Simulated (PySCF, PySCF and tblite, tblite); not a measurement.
# C5H11FGe: a path driven as ring inversion, and NMR exchange, part 2 of 2

PySCF and tblite. Atoms count from 0.

## 12. Shieldings, end: PBE0/pcSseg-1

The job: settings as JSON, then the geometry in Å.

```
{"job": {"kind": "nmr", "xc": "PBE0", "basis": "pcSseg-1", "pop": false}, "charge": 0, "multiplicity": 1}
F      2.281227     0.114365     1.550964
Ge     1.695541     0.380034    -0.100950
C      0.852020    -1.327871    -0.657564
C     -0.505560    -1.455503     0.033475
C     -1.419799    -0.250279    -0.199337
C     -1.017524     0.986356     0.607832
C      0.218223     1.695913     0.054247
H      2.993213     0.809268    -0.770298
H      1.481349    -2.182553    -0.408963
H      0.718181    -1.322247    -1.739814
H     -1.005043    -2.358571    -0.329942
H     -0.350409    -1.576773     1.108664
H     -2.435893    -0.531062     0.088518
H     -1.433961    -0.002661    -1.264367
H     -1.854361     1.690974     0.622481
H     -0.824738     0.684679     1.640615
H      0.000639     2.105014    -0.932940
H      0.493532     2.528730     0.701507
```

What it wrote:

```text
coarse grid: 65808 points
cycle   1  E = -2373.0585347064  dE = -1.041e-01  |g| = 1.104e+00  |ddm| = 3.770e+00
cycle   2  E = -2372.8888254162  dE =  1.697e-01  |g| = 1.499e+00  |ddm| = 1.616e+00
cycle   3  E = -2373.1926691765  dE = -3.038e-01  |g| = 2.105e-01  |ddm| = 1.112e+00
cycle   4  E = -2373.1985274625  dE = -5.858e-03  |g| = 7.316e-02  |ddm| = 1.695e-01
cycle   5  E = -2373.1993137101  dE = -7.862e-04  |g| = 1.037e-02  |ddm| = 5.657e-02
cycle   6  E = -2373.1993391462  dE = -2.544e-05  |g| = 3.559e-03  |ddm| = 1.208e-02
cycle   7  E = -2373.1993415966  dE = -2.450e-06  |g| = 4.983e-04  |ddm| = 3.072e-03
final grid: 139776 points
cycle   8  E = -2373.1993146492  dE = -8.152e-08  |g| = 4.934e-04  |ddm| = 1.783e-03
cycle   9  E = -2373.1993146322  dE =  1.696e-08  |g| = 6.031e-04  |ddm| = 8.501e-04
cycle  10  E = -2373.1993146911  dE = -5.882e-08  |g| = 6.724e-05  |ddm| = 4.477e-04
cycle  11  E = -2373.1993146917  dE = -6.694e-10  |g| = 1.814e-05  |ddm| = 5.562e-05
converged SCF energy = -2373.1993146917

GIAO shielding tensors (ppm)
atom      isotropic    diamagn.    paramagn.     s11        s22        s33       span
  0 F      414.825     476.445     -61.620    378.885    406.466    459.125     80.240
  1 Ge    1249.442    2753.119   -1503.677   1085.408   1238.039   1424.879    339.471
  2 C      163.121     251.411     -88.290    156.720    163.700    168.942     12.222
  3 C      157.890     246.998     -89.108    147.787    155.226    170.657     22.869
  4 C      153.394     247.919     -94.525    146.187    154.516    159.480     13.292
  5 C      157.894     246.994     -89.100    147.816    155.206    170.659     22.842
  6 C      163.138     251.407     -88.269    156.754    163.716    168.943     12.189
  7 H       25.905      27.212      -1.307     18.754     21.425     37.535     18.781
  8 H       30.067      29.349       0.718     25.217     27.602     37.381     12.164
  9 H       30.745      30.637       0.108     26.649     28.598     36.989     10.340
 10 H       29.520      29.800      -0.281     23.548     27.982     37.029     13.480
 11 H       29.871      31.240      -1.368     26.866     28.136     34.612      7.746
 12 H       29.810      30.396      -0.587     24.359     28.182     36.888     12.529
 13 H       30.700      31.666      -0.966     27.702     29.032     35.366      7.665
 14 H       29.520      29.799      -0.279     23.546     27.985     37.027     13.481
 15 H       29.871      31.238      -1.367     26.863     28.137     34.613      7.750
 16 H       30.743      30.630       0.113     26.644     28.593     36.992     10.349
 17 H       30.068      29.347       0.721     25.221     27.603     37.380     12.159
```

Wall time 30 s (1 thread of Intel Xeon Platinum 8488C, shared host); peak memory 1 GiB.

This run: HOMO -7.76 eV, LUMO 0.72 eV; dipole 2.77 D.

## 13. Single-point energy, minimum 1: PBE0/pcSseg-1

The job: settings as JSON, then the geometry in Å.

```
{"job": {"kind": "sp", "xc": "PBE0", "basis": "pcSseg-1", "pop": false}, "charge": 0, "multiplicity": 1}
F      2.821068     0.025895     1.101602
Ge     1.696540     0.502254    -0.185371
C      0.805534    -1.163230    -0.811004
C     -0.326762    -1.411576     0.184924
C     -1.477959    -0.402847     0.089328
C     -1.070450     1.062089    -0.118237
C      0.180509     1.475631     0.657204
H      2.653391     1.245240    -1.108293
H      1.494909    -2.006694    -0.810058
H      0.416939    -1.052805    -1.822128
H     -0.738666    -2.413841     0.040635
H      0.094857    -1.383105     1.194654
H     -2.063831    -0.483192     1.008234
H     -2.134378    -0.685459    -0.737639
H     -0.893543     1.238951    -1.183277
H     -1.911956     1.696664     0.172385
H      0.305376     2.556968     0.613953
H      0.095732     1.196186     1.707520
```

What it wrote:

```text
coarse grid: 65808 points
cycle   1  E = -2373.0536911621  dE = -1.050e-01  |g| = 1.104e+00  |ddm| = 3.810e+00
cycle   2  E = -2372.8868663328  dE =  1.668e-01  |g| = 1.496e+00  |ddm| = 1.633e+00
cycle   3  E = -2373.1874594231  dE = -3.006e-01  |g| = 2.086e-01  |ddm| = 1.126e+00
cycle   4  E = -2373.1931701599  dE = -5.711e-03  |g| = 7.405e-02  |ddm| = 1.722e-01
cycle   5  E = -2373.1939903944  dE = -8.202e-04  |g| = 1.083e-02  |ddm| = 5.966e-02
cycle   6  E = -2373.1940183911  dE = -2.800e-05  |g| = 3.579e-03  |ddm| = 1.282e-02
cycle   7  E = -2373.1940208308  dE = -2.440e-06  |g| = 5.251e-04  |ddm| = 3.131e-03
final grid: 139776 points
cycle   8  E = -2373.1939802023  dE = -2.596e-07  |g| = 5.780e-04  |ddm| = 3.258e-03
cycle   9  E = -2373.1939801792  dE =  2.312e-08  |g| = 7.160e-04  |ddm| = 9.820e-04
cycle  10  E = -2373.1939802595  dE = -8.032e-08  |g| = 8.356e-05  |ddm| = 5.306e-04
cycle  11  E = -2373.1939802606  dE = -1.055e-09  |g| = 2.529e-05  |ddm| = 7.271e-05
cycle  12  E = -2373.1939802606  dE = -8.004e-11  |g| = 4.271e-06  |ddm| = 2.162e-05
converged SCF energy = -2373.1939802606
```

Run time: 16 s. Hardware: 1 thread of Intel Xeon Platinum 8488C, shared host; peak memory 0.74 GiB.

In short: HOMO -7.86 eV, LUMO 0.58 eV; dipole 2.86 D.

Single-point energy, saddle of leg 2: PBE0/pcSseg-1:

The job: settings as JSON, then the geometry in Å.

```
{"job": {"kind": "sp", "xc": "PBE0", "basis": "pcSseg-1", "pop": false}, "charge": 0, "multiplicity": 1}
F      3.042684     0.316314     0.746086
Ge     1.653923     0.490776    -0.345006
C      0.874384    -1.317181    -0.610314
C     -0.394540    -1.379784     0.239466
C     -1.446278    -0.357410    -0.195930
C     -1.133601     1.130275     0.093895
C      0.244677     1.427145     0.688087
H      2.332135     1.193273    -1.511053
H      1.577019    -2.090142    -0.299489
H      0.631529    -1.492659    -1.657876
H     -0.834396    -2.377441     0.153211
H     -0.140667    -1.228946     1.291089
H     -2.386944    -0.615502     0.294920
H     -1.603976    -0.483635    -1.269833
H     -1.229883     1.692830    -0.837166
H     -1.887497     1.526933     0.778912
H      0.394627     2.505821     0.726900
H      0.306805     1.059334     1.714100
```

What it wrote:

```text
coarse grid: 65808 points
cycle   1  E = -2373.0517595899  dE = -1.133e-01  |g| = 1.103e+00  |ddm| = 3.805e+00
cycle   2  E = -2372.8885450482  dE =  1.632e-01  |g| = 1.490e+00  |ddm| = 1.612e+00
cycle   3  E = -2373.1848067745  dE = -2.963e-01  |g| = 2.093e-01  |ddm| = 1.111e+00
cycle   4  E = -2373.1905808693  dE = -5.774e-03  |g| = 7.363e-02  |ddm| = 1.720e-01
cycle   5  E = -2373.1914013011  dE = -8.204e-04  |g| = 1.047e-02  |ddm| = 5.874e-02
cycle   6  E = -2373.1914273965  dE = -2.610e-05  |g| = 3.505e-03  |ddm| = 1.246e-02
cycle   7  E = -2373.1914297569  dE = -2.360e-06  |g| = 5.322e-04  |ddm| = 3.055e-03
final grid: 139776 points
cycle   8  E = -2373.1914069404  dE = -9.921e-08  |g| = 5.559e-04  |ddm| = 2.047e-03
cycle   9  E = -2373.1914069170  dE =  2.345e-08  |g| = 6.866e-04  |ddm| = 9.359e-04
cycle  10  E = -2373.1914069937  dE = -7.675e-08  |g| = 7.615e-05  |ddm| = 4.971e-04
cycle  11  E = -2373.1914069946  dE = -8.713e-10  |g| = 1.938e-05  |ddm| = 6.254e-05
converged SCF energy = -2373.1914069946
```

Run time: 14 s. Hardware: 1 thread of Intel Xeon Platinum 8488C, shared host; peak memory 0.74 GiB.

In short: HOMO -7.83 eV, LUMO 0.40 eV; dipole 2.94 D.

## 14. Kinetics and line shapes

The job: settings as JSON, then the geometry in Å.

```
{"job": {"smiles": "[F][GeH]1[CH2]CCC[CH2]1", "charge": 0, "mult": 1, "motion": "ring", "what": "6-membered ring", "atoms": [1, 2, 3, 4, 5, 6], "ring": [1, 2, 3, 4, 5, 6], "study": "path", "level": {"kind": "nmr", "xc": "PBE0", "basis": "pcSseg-1"}, "fields": [90, 500, 600], "first": 1, "seed": 568, "kind": "path"}, "charge": 0, "multiplicity": 1}
F      3.003666     0.712433     0.840355
Ge     1.625765     0.567235    -0.267224
C      1.022576    -1.322175    -0.226590
C     -0.470118    -1.386494    -0.548788
C     -1.322095    -0.495765     0.357773
C     -1.203049     0.998187     0.049263
C      0.122907     1.604571     0.507635
H      2.262435     1.084228    -1.547449
H      1.199146    -1.704662     0.780924
H      1.583963    -1.953208    -0.915845
H     -0.634894    -1.093011    -1.588968
H     -0.807857    -2.422068    -0.445872
H     -1.045425    -0.672061     1.400291
H     -2.368559    -0.787471     0.238138
H     -1.322951     1.148060    -1.026977
H     -2.021993     1.528301     0.544621
H      0.166022     2.661091     0.242275
H      0.201700     1.539127     1.594782
```

What it wrote:

```text
stationary points (kcal/mol above the start)
  n  kind          group   xTB      DFT    lowest mode
  0  minimum      Cs       0.00     0.00      65.5
  1  saddle       C1       4.90     3.92    -104.0
  2  intermediate C1       3.15     2.60      64.0
  3  saddle       C1       4.45     4.31    -101.1
  4  minimum      Cs       0.08    -0.69      70.9

GFN2-xTB energies: T/K, barrier G, reaction G (kcal/mol), k forward, k back (1/s)
 150.00     4.99     0.08    2.8e+05   3.64e+05
 200.00     5.07     0.08   1.82e+07   2.25e+07
 250.00     5.18     0.09   2.24e+08   2.69e+08
 298.15     5.29     0.10   1.13e+09   1.34e+09
 350.00     5.43     0.11   3.95e+09    4.6e+09
 400.00     5.57     0.11   9.73e+09   1.12e+10
 500.00     5.89     0.12   3.45e+10    3.9e+10

PBE0/pcSseg-1 + D3(BJ) energies: T/K, barrier G, reaction G (kcal/mol), k forward, k back (1/s)
 150.00     4.38    -0.69   2.01e+06   1.96e+05
 200.00     4.46    -0.69   7.93e+07   1.41e+07
 250.00     4.56    -0.68   7.22e+08   1.84e+08
 298.15     4.67    -0.67   3.02e+09   9.69e+08
 350.00     4.81    -0.67   9.08e+09   3.49e+09
 400.00     4.95    -0.66   2.01e+10   8.78e+09
 500.00     5.26    -0.65   6.15e+10   3.21e+10
```

Barriers by level (kcal/mol; entropies in cal/(mol K)). Zero-point and thermal terms come from xTB in every row. ΔG‡ leaves symmetry out; the rate counts equivalent paths (a factor of 2) and all 2 saddles; effective ΔG‡, where given, is the barrier that would give that rate by Eyring's equation alone:

```csv
level,ΔE‡,with zero-point,ΔH‡,ΔS‡,ΔG‡ (298 K),ΔE of reaction,k at 298 K (1/s),effective ΔG‡
GFN2-xTB,4.90,4.87,4.44,-2.8,5.29,0.08,1.1e+09,5.10
PBE0/pcSseg-1 + D3(BJ),4.31,4.27,3.85,-2.7,4.67,-0.69,3e+09,4.52
```

Sites that the driver pairs across this motion, and where their lines would merge (no couplings; faster rotations or exchange between molecules can average them sooner):

| nucleus | sites: shielding (ppm) | proton frequency (MHz) | spread (Hz) | coalescence (K) | lines at 298 K |
| --- | --- | --- | --- | --- | --- |
| 19F | F0: 400.0; F0 (end): 414.8 | 600 | 8382 | not given | – |
| 1H | H10, H14: 30.43; H10, H14 (end): 29.52 | 600 | 546 | not given | – |
| 1H | H13: 29.87; H13 (end): 30.70 | 600 | 500 | not given | – |
| 1H | H9, H16: 29.98; H9, H16 (end): 30.74 | 600 | 457 | not given | – |
| 1H | H12: 30.53; H12 (end): 29.81 | 600 | 431 | not given | – |
| 1H | H11, H15: 29.50; H11, H15 (end): 29.87 | 600 | 225 | not given | – |
| 1H | H8, H17: 30.33; H8, H17 (end): 30.07 | 600 | 158 | not given | – |
| 13C | C3, C5: 157.0; C3, C5 (end): 157.9 | 600 | 131 | not given | – |

A dash: the driver gave no coalescence for this row (it judged the minor form too scarce).

Rows that set an atom against itself at the end compare its shielding in the two forms.

## 15. Outcome

The summary covers parts 1 to 2.

| quantity | value |
| --- | --- |
| barrier (PBE0/pcSseg-1 + D3(BJ)) | ΔE‡ 4.3, ΔG‡(298 K) 4.7 kcal/mol |
| barrier (GFN2-xTB) | ΔE‡ 4.9 kcal/mol |
| rate at 298 K | 3e+09 s⁻¹ |
| end of the path | -0.7 kcal/mol from the start |

What this shows: The barrier is 4.3 kcal/mol at the DFT level (xTB: 4.9); with thermal terms and the count of paths the DFT value gives a rate of 3e+09 s⁻¹ at 298 K. An error of 1.4 kcal/mol changes that rate tenfold. It was not proven that each saddle links the two ends.
